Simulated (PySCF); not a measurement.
# Si₃NH₉: NMR shifts and electronic excitations

What NMR shifts and electronic excitations should Si₃NH₉ (`[SiH3]N([SiH3])[SiH3]`) show?

Programs: PySCF 2.14.0, with density-fitted response routines of our own. Each step states its level of theory. These are calculated values for one molecule in the gas phase, unless marked as measured. Atoms are numbered from 0 throughout.

## Step 1: Starting geometry

13 atoms, charge 0, multiplicity 1; geometry from: GFN2-xTB, normal-mode sample at 1000 K. It lies 3.67 eV above the xTB minimum.

Bonds of the start (Å): Si0–N1 1.79, N1–Si2 1.69, N1–Si3 1.81, Si0–H4 1.48, Si0–H5 1.59, Si0–H6 1.58, Si2–H7 1.40, Si2–H8 1.52, Si2–H9 1.58, Si3–H10 1.67.

Some bonds of this displaced geometry are stretched far past the usual lengths or broken, so the values below are those of the distortion, not of the molecule at rest.

## Step 2: Shielding tensors: PBE0/pcSseg-1

The job: settings as JSON, then the geometry in Å.

```
{"job": {"kind": "nmr", "xc": "PBE0", "basis": "pcSseg-1"}, "charge": 0, "multiplicity": 1}
Si    -1.389976    -0.584607    -0.711214
N      0.190738    -0.012427    -0.108289
Si     1.040370    -1.194921     0.743570
Si     0.320022     1.794207    -0.023335
H     -1.543046     0.657403    -1.502815
H     -0.926089    -1.662676    -1.787360
H     -2.607941    -1.041063     0.178713
H      0.577028    -1.157975     2.065487
H      0.671148    -2.627684     0.413043
H      2.546216    -1.013861     0.285869
H      1.706777     2.210382     0.804335
H     -1.654996     2.321601     0.344618
H      0.741721     1.810930    -1.939523
```

Method: GIAO PBE0/pcSseg-1 NMR shielding, non-relativistic, gas phase.

What it wrote:

```text
coarse grid: 11520 points
cycle   1  E = -927.9538890227  dE = -2.111e-01  |g| = 5.246e-01  |ddm| = 3.121e+00
cycle   2  E = -927.8206270605  dE =  1.333e-01  |g| = 9.006e-01  |ddm| = 1.347e+00
cycle   3  E = -928.0147648693  dE = -1.941e-01  |g| = 9.143e-02  |ddm| = 9.883e-01
cycle   4  E = -928.0168256636  dE = -2.061e-03  |g| = 2.804e-02  |ddm| = 1.475e-01
cycle   5  E = -928.0171057711  dE = -2.801e-04  |g| = 8.127e-03  |ddm| = 5.054e-02
cycle   6  E = -928.0171296073  dE = -2.384e-05  |g| = 9.326e-04  |ddm| = 1.172e-02
cycle   7  E = -928.0171299059  dE = -2.986e-07  |g| = 2.087e-04  |ddm| = 1.772e-03
final grid: 95120 points
cycle   8  E = -928.0362707663  dE = -7.022e-06  |g| = 4.763e-03  |ddm| = 1.277e-02
cycle   9  E = -928.0362609096  dE =  9.857e-06  |g| = 7.999e-03  |ddm| = 1.131e-02
cycle  10  E = -928.0362755325  dE = -1.462e-05  |g| = 5.513e-04  |ddm| = 7.415e-03
cycle  11  E = -928.0362755900  dE = -5.751e-08  |g| = 1.360e-04  |ddm| = 7.057e-04
cycle  12  E = -928.0362755964  dE = -6.434e-09  |g| = 2.252e-05  |ddm| = 2.127e-04
cycle  13  E = -928.0362755966  dE = -1.903e-10  |g| = 6.431e-06  |ddm| = 4.127e-05
converged SCF energy = -928.0362755966

GIAO shielding tensors (ppm)
atom      isotropic    diamagn.    paramagn.     s11        s22        s33       span
  0 Si     389.581     879.859    -490.277    330.637    388.254    449.853    119.216
  1 N      243.491     332.046     -88.555    207.017    247.501    275.953     68.936
  2 Si     398.034     880.912    -482.878    329.818    368.464    495.820    166.002
  3 Si     316.937     876.193    -559.256    289.628    312.616    348.567     58.939
  4 H       25.822      30.946      -5.124     22.262     25.507     29.698      7.436
  5 H       25.163      28.360      -3.197     21.779     23.857     29.855      8.076
  6 H       25.461      27.602      -2.141     22.732     23.605     30.047      7.315
  7 H       27.088      31.031      -3.942     23.476     24.979     32.810      9.334
  8 H       26.119      29.524      -3.405     23.071     25.380     29.904      6.833
  9 H       25.150      28.139      -2.990     21.563     23.351     30.535      8.972
 10 H       22.871      25.592      -2.721     20.379     21.777     26.458      6.079
 11 H       20.884      22.371      -1.487     18.403     19.802     24.448      6.045
 12 H       21.164      23.735      -2.571     17.814     20.040     25.637      7.823
```

Run time: 11 s. Hardware: 1 thread, shared host.

The references, computed at this level on geometries of the same kind, shield at (ppm): 1H TMS 31.72, 29Si TMS 349.2, 15N NH3 267.7. Their shielding less the atom's gives the shift. The references are single molecules in the gas phase, so shifts against H2O, NH3 or PH3 are not on the usual liquid scales. Each atom is listed at this fixed geometry, with no averaging over motion; a spectrum would average atoms that exchange fast.

```csv
atoms,σ (ppm),δ (ppm)
H11,20.88,10.83
H12,21.16,10.55
H10,22.87,8.85
H9,25.15,6.57
H5,25.16,6.55
H6,25.46,6.26
H4,25.82,5.89
H8,26.12,5.60
H7,27.09,4.63
Si3,316.9,32.2
Si0,389.6,-40.4
Si2,398.0,-48.9
N1,243.5,24.2
```

The run also stored atomic charges by several schemes (e):

```csv
atoms,Mulliken,IAO,Hirshfeld,ESP fit
Si0,0.61,0.66,0.33,0.40
N1,-1.03,-1.01,-0.35,-0.32
Si2,0.59,0.72,0.32,0.39
Si3,0.49,0.52,0.34,0.22
```

Mayer bond orders: Si0–N1 0.87, N1–Si2 0.94, N1–Si3 0.81.

## Step 3: TDDFT and polarisability: PBE0/def2-SVPD

Settings changed since step 2:

```diff
@@ -1,2 +1,2 @@
-{"job": {"kind": "nmr", "xc": "PBE0", "basis": "pcSseg-1"}, "charge": 0, "multiplicity": 1}
+{"job": {"kind": "uv", "xc": "PBE0", "basis": "def2-SVPD", "nstates": 5, "ntriplets": 2}, "charge": 0, "multiplicity": 1}
 Si    -1.389976    -0.584607    -0.711214
```

Method: TDDFT PBE0/def2-SVPD, vertical, gas phase, core orbitals frozen in the response.

What it wrote:

```text
coarse grid: 11520 points
cycle   1  E = -927.5978084657  dE = -2.281e-01  |g| = 5.021e-01  |ddm| = 3.787e+00
cycle   2  E = -927.4618469627  dE =  1.360e-01  |g| = 8.854e-01  |ddm| = 1.802e+00
cycle   3  E = -927.6579342598  dE = -1.961e-01  |g| = 8.012e-02  |ddm| = 1.176e+00
cycle   4  E = -927.6596453634  dE = -1.711e-03  |g| = 3.039e-02  |ddm| = 1.953e-01
cycle   5  E = -927.6600522799  dE = -4.069e-04  |g| = 6.655e-03  |ddm| = 6.597e-02
cycle   6  E = -927.6600693581  dE = -1.708e-05  |g| = 1.164e-03  |ddm| = 1.279e-02
cycle   7  E = -927.6600698585  dE = -5.003e-07  |g| = 2.183e-04  |ddm| = 2.527e-03
final grid: 95120 points
cycle   8  E = -927.7704273451  dE = -7.769e-06  |g| = 4.626e-03  |ddm| = 5.116e-02
cycle   9  E = -927.7704157311  dE =  1.161e-05  |g| = 8.376e-03  |ddm| = 1.499e-02
cycle  10  E = -927.7704325020  dE = -1.677e-05  |g| = 3.086e-04  |ddm| = 9.692e-03
cycle  11  E = -927.7704325381  dE = -3.610e-08  |g| = 8.274e-05  |ddm| = 7.339e-04
cycle  12  E = -927.7704325406  dE = -2.527e-09  |g| = 2.653e-05  |ddm| = 1.847e-04
cycle  13  E = -927.7704325409  dE = -3.049e-10  |g| = 3.444e-06  |ddm| = 6.002e-05
converged SCF energy = -927.7704325409

Static polarisability (au): isotropic 108.311, principal 98.193 111.177 115.562

Singlet excitations
state   eV       nm        f      main configurations
  1   3.9410    314.6   0.03380   H->L 0.96
  2   5.1161    242.3   0.00644   H->L+1 0.90
  3   5.2458    236.3   0.00398   H-1->L 0.56, H->L+2 0.29, H-2->L 0.11
  4   5.3916    230.0   0.01493   H->L+2 0.36, H-1->L 0.33, H-2->L 0.17
  5   5.6504    219.4   0.08880   H-2->L 0.53, H->L+2 0.29

Triplet excitations (Tamm-Dancoff, eV): 2.8443 3.8782
```

Run time: 14 s. Hardware: 1 thread, shared host.

Frontier orbitals and where they lie:

```csv
orbital,eV,atoms
HOMO−3,-9.02,"Si3 21 %, N1 15 %, H10 13 %"
HOMO−2,-8.79,"Si3 21 %, Si0 16 %, H12 15 %"
HOMO−1,-8.52,"Si2 18 %, Si0 15 %, H4 13 %"
HOMO,-7.14,"N1 40 %, H12 16 %, Si3 13 %"
LUMO,-2.28,"Si3 35 %, H11 30 %, H10 13 %"
LUMO+1,-0.75,"Si3 39 %, N1 9 %, H10 9 %"
LUMO+2,-0.60,"Si3 21 %, Si0 18 %, H12 12 %"
```

With each of the 5 states as a Gaussian band of 0.4 eV half-width at 1/e, the curve within the window shown has maxima at 314 nm (ε 1,400), 221 nm (ε 4,100) L/(mol cm). Beyond the last state computed it falls off for lack of states. The curve at chosen wavelengths:

| nm | ε (L/mol/cm) |
| --- | --- |
| 208 | 2145 |
| 214 | 3490 |
| 221 | 4134 |
| 227 | 3661 |
| 234 | 2540 |
| 240 | 1633 |
| 247 | 887 |
| 253 | 499 |
| 260 | 253 |
| 266 | 171 |
| 273 | 197 |
| 279 | 312 |
| 286 | 539 |
| 292 | 783 |
| 299 | 1065 |
| 305 | 1252 |
| 312 | 1362 |
| 318 | 1350 |
| 325 | 1231 |
| 331 | 1068 |
| 338 | 848 |
| 344 | 663 |
| 351 | 473 |
| 357 | 341 |
| 364 | 224 |
| 370 | 152 |

Ground-state properties from the same run:

```csv
property,computed
dipole moment (D),1.33
polarisability (Å³),16.05
HOMO–LUMO gap (eV),4.86
−ε(HOMO) (eV),7.14
```

## Step 4: Outcome

| quantity | value |
| --- | --- |
| 1H shifts against TMS (PBE0/pcSseg-1) | 10.83, 10.55, 8.85, 6.57, 6.55, 6.26, 5.89, 5.60, 4.63 ppm |
| 29Si shifts against TMS (PBE0/pcSseg-1) | 32.2, -40.4, -48.9 ppm |
| 15N shifts against NH3 (PBE0/pcSseg-1) | 24.2 ppm |
| lowest singlet (PBE0/def2-SVPD) | 3.94 eV (315 nm), f = 0.034 |
| brightest single state of those computed | state 5, 5.65 eV, f = 0.089 |
| lowest triplet | 2.84 eV |

What this shows: Shifts at one fixed geometry are not the observed spectrum, which averages over the motion. At PBE0/pcSseg-1: The widest tensor belongs to Si2: span 166 ppm, with a paramagnetic part of -483 ppm. The lowest singlet, at 3.94 eV, is HOMO→LUMO 0.96 and is weak; of the 5 states computed, the strongest absorption comes from state 5 at 5.65 eV (the last computed, so partners may be missing). The lowest triplet lies 1.10 eV below the lowest singlet (triplets in Tamm-Dancoff, singlets in full TDDFT).
